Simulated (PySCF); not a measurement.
# C3EuN3 (Eu(CN)3): the cost of one run

The runs use PySCF 2.14.0; PBE, Eu lcecp-1-SVP with ECP52, C def2-SVP, N def2-SVP; scalar-relativistic core potentials, no spin–orbit coupling.

3 further runs of the same task are left out: 2 for a known fault of the program, 1 that didn't finish.

## 1. Starting geometry

7 atoms, charge 0, spin multiplicity 1.

Bond lengths: Eu1–C2 2.383 Å, Eu1–C4 2.383 Å, Eu1–C6 2.383 Å, C2–N3 1.181 Å, C4–N5 1.181 Å, C6–N7 1.181 Å. Angles: C2–Eu1–C4 120.0°, C2–Eu1–C6 120.0°, C4–Eu1–C6 120.0°, Eu1–C2–N3 180.0°, Eu1–C4–N5 180.0°, Eu1–C6–N7 180.0°.

Coordinates:

```tsv
atom	x (Å)	y (Å)	z (Å)
Eu1	0.0000	0.0000	0.0000
C2	2.3829	0.0000	0.0000
N3	3.5638	0.0000	0.0000
C4	-1.1914	2.0636	0.0000
N5	-1.7819	3.0864	0.0000
C6	-1.1914	-2.0636	0.0000
N7	-1.7819	-3.0863	0.0000
```

Formal oxidation states: Eu +3. Each metal's 6 4f electrons lie in its core potential, so multiplicities, spins and levels count the valence alone. An earlier session relaxed this geometry at PBE, Eu lcecp-1-SVP with ECP52, C def2-SVP, N def2-SVP (singlet, point group D3h).

Its energy there is -313.340753 Eh.

## 2. Atoms moved at random, σ = 0.03 Å

Contents of run.py (the lines that set the calculation):

```python
mol = gto.M(atom='''
Eu     0.01948    -0.03283     0.01397
C      2.40020    -0.00353    -0.00731
N      3.56298    -0.02620    -0.03758
C     -1.24342     2.09177     0.03130
N     -1.78732     3.09354     0.00561
C     -1.18026    -2.03405    -0.00420
N     -1.77166    -3.08870    -0.00179''',
    basis={'Eu': 'lcecp-1-SVP', 'C': 'def2-SVP', 'N': 'def2-SVP'},
    ecp={'Eu': 'lcecp-1-SVP'},
    charge=0, spin=0)
mf = dft.RKS(mol, xc='PBE')
mf.grids.atom_grid = (50, 194)  # f atoms: unpruned, at least (60, 302)
mf = mf.density_fit()  # fitting sets: Eu AutoAux, C def2-universal-JKFIT, N def2-universal-JKFIT
mf.conv_tol = 1e-08; mf.max_cycle = 55
mf.kernel(dm0)  # dm0: the density of the relaxed state
```

Launch:

```
$ OMP_NUM_THREADS=2 python run.py
```

**Question.** How long does this run take on 2 threads of Arm Neoverse V1, shared host?

About 6.1 s.
